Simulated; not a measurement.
# BaAs3: the cost of one run

Method: DFT PBE, scalar-relativistic, plane waves, PAW.

## Step 1: The starting structure

It takes space group Pm-3n (No. 223, cubic). Conventional cell: a = 6.131 Å, b = 6.131 Å, c = 6.131 Å, α = 90.00°, β = 90.00°, γ = 90.00°. Ba (site symmetry m-3) has 12 As at 3.43 Å as nearest neighbours. As (site symmetry -4m2) has 2 As at 3.07 Å and 4 Ba at 3.43 Å as nearest neighbours.

As a file:

```xyz
8
Lattice="6.1305 0.0000 0.0000 0.0000 6.1305 0.0000 0.0000 0.0000 6.1305" Properties=species:S:1:pos:R:3 pbc="T T T"
Ba    0.0000    0.0000    0.0000
Ba    3.0653    3.0653    3.0653
As    0.0000    3.0653    1.5326
As    0.0000    3.0653    4.5979
As    1.5326    0.0000    3.0653
As    4.5979    0.0000    3.0653
As    3.0653    4.5979    0.0000
As    3.0653    1.5326    0.0000
```

This is candidate A: A15 type (Pm-3n, No. 223).

(A quick probe on a coarse mesh, which set the mesh and smearing, is not shown.)

## Step 3: Relaxing cell and atoms (candidate A)

The input, input.yaml:

```yaml
crystal:
  lattice:
    - [6.1305373694, 0.0, 0.0]
    - [0.0, 6.1305373694, 0.0]
    - [0.0, 0.0, 6.1305373694]
  atoms:
    - { symbol: Ba, position: [0.0, 0.0, 0.0] }
    - { symbol: Ba, position: [0.5, 0.5, 0.5] }
    - { symbol: As, position: [0.0, 0.5, 0.25] }
    - { symbol: As, position: [0.0, 0.5, 0.75] }
    - { symbol: As, position: [0.25, 0.0, 0.5] }
    - { symbol: As, position: [0.75, 0.0, 0.5] }
    - { symbol: As, position: [0.5, 0.75, 0.0] }
    - { symbol: As, position: [0.5, 0.25, 0.0] }
basis:
  ecutwfc: 420
kpoints:
  mp_grid: { grid: [6, 6, 6] }
hamiltonian:
  xc: pbe
scf:
  occupations: { method: gaussian, width: 0.1 }
output:
  forces: true
  stress: true
  eigenvalues: true
relax:
  adjacent_minimum: "off"
  f_tol: 0.01
  max_steps: 80
  cell: { stress_tol: 0.05 }
```

Run with:

```bash
$ dft run input.yaml --threads 1 --pin off --max-ram 2560MiB --backend cpu --events-out ev --progress --plain --runs-dir out
```

Q: Estimate wall time and peak memory on 1 thread of Intel Xeon Platinum 8259CL at 2.50GHz (Skylake/Cascade Lake), shared host.

About 1.8 min, with a peak of 0.67 GiB.
